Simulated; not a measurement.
# AcS (zincblende): a single-point run

The task is a single-point run on AcS (zincblende). The structure is shown as the input types it.

Method: DFT r2SCAN, scalar-relativistic, plane waves, PAW.

## Step 1: The structure to begin with

It takes space group F-43m (No. 216, cubic). The conventional cell has a = 6.774 Å, b = 6.774 Å, c = 6.774 Å, α = 90.00°, β = 90.00°, γ = 90.00°. Ac (site symmetry -43m) is surrounded by 4 S at 2.93 Å. Around S (site symmetry -43m) lie 4 Ac at 2.93 Å.

Structure file:

```cif
data_structure
_symmetry_space_group_name_H-M 'F-43m'
_symmetry_Int_Tables_number 216
_cell_length_a 6.7738
_cell_length_b 6.7738
_cell_length_c 6.7738
_cell_angle_alpha 90.000
_cell_angle_beta 90.000
_cell_angle_gamma 90.000
_cell_volume 310.81
loop_
_atom_site_label
_atom_site_type_symbol
_atom_site_symmetry_multiplicity
_atom_site_Wyckoff_symbol
_atom_site_fract_x
_atom_site_fract_y
_atom_site_fract_z
_atom_site_occupancy
Ac1 Ac 4 a 0.00000 0.00000 0.00000 1
S1 S 4 d 0.25000 0.25000 0.75000 1
```

## Step 2: Running it

The input, input.yaml:

```yaml
crystal:
  lattice:
    - [0.0, 3.3869049684, 3.3869049684]
    - [3.3869049684, 0.0, 3.3869049684]
    - [3.3869049684, 3.3869049684, 0.0]
  atoms:
    - { symbol: Ac, position: [0.0, 0.0, 0.0] }
    - { symbol: S, position: [0.25, 0.25, 0.25] }
basis:
  ecutwfc: 600
  ecutrho_ratio: 5
kpoints:
  mp_grid: { grid: [1, 1, 1] }
hamiltonian:
  xc: r2scan
scf:
  occupations: { method: gaussian, width: 0.05 }
  max_iter: 60
output:
  forces: true
  stress: true
```

Command:

```
$ dft run input.yaml --threads 2 --pin off --max-ram 3072MiB --backend cpu --events-out ev --progress --plain --runs-dir out
```

Q: Will this input give a usable result? If not, why, and what should change?

The program finished normally. Convergence says nothing about whether the input makes sense.

Look at the input: kpoints.mp_grid.grid is [1, 1, 1]. The zone is sampled at a single point, which suits only large cells or molecules.

The test: set kpoints.mp_grid.grid to [10, 10, 10].

Timing: the run behind this (2 atoms in its input) took 4.1 s (wall time) on 2 threads (processor not recorded). The program was a development build.
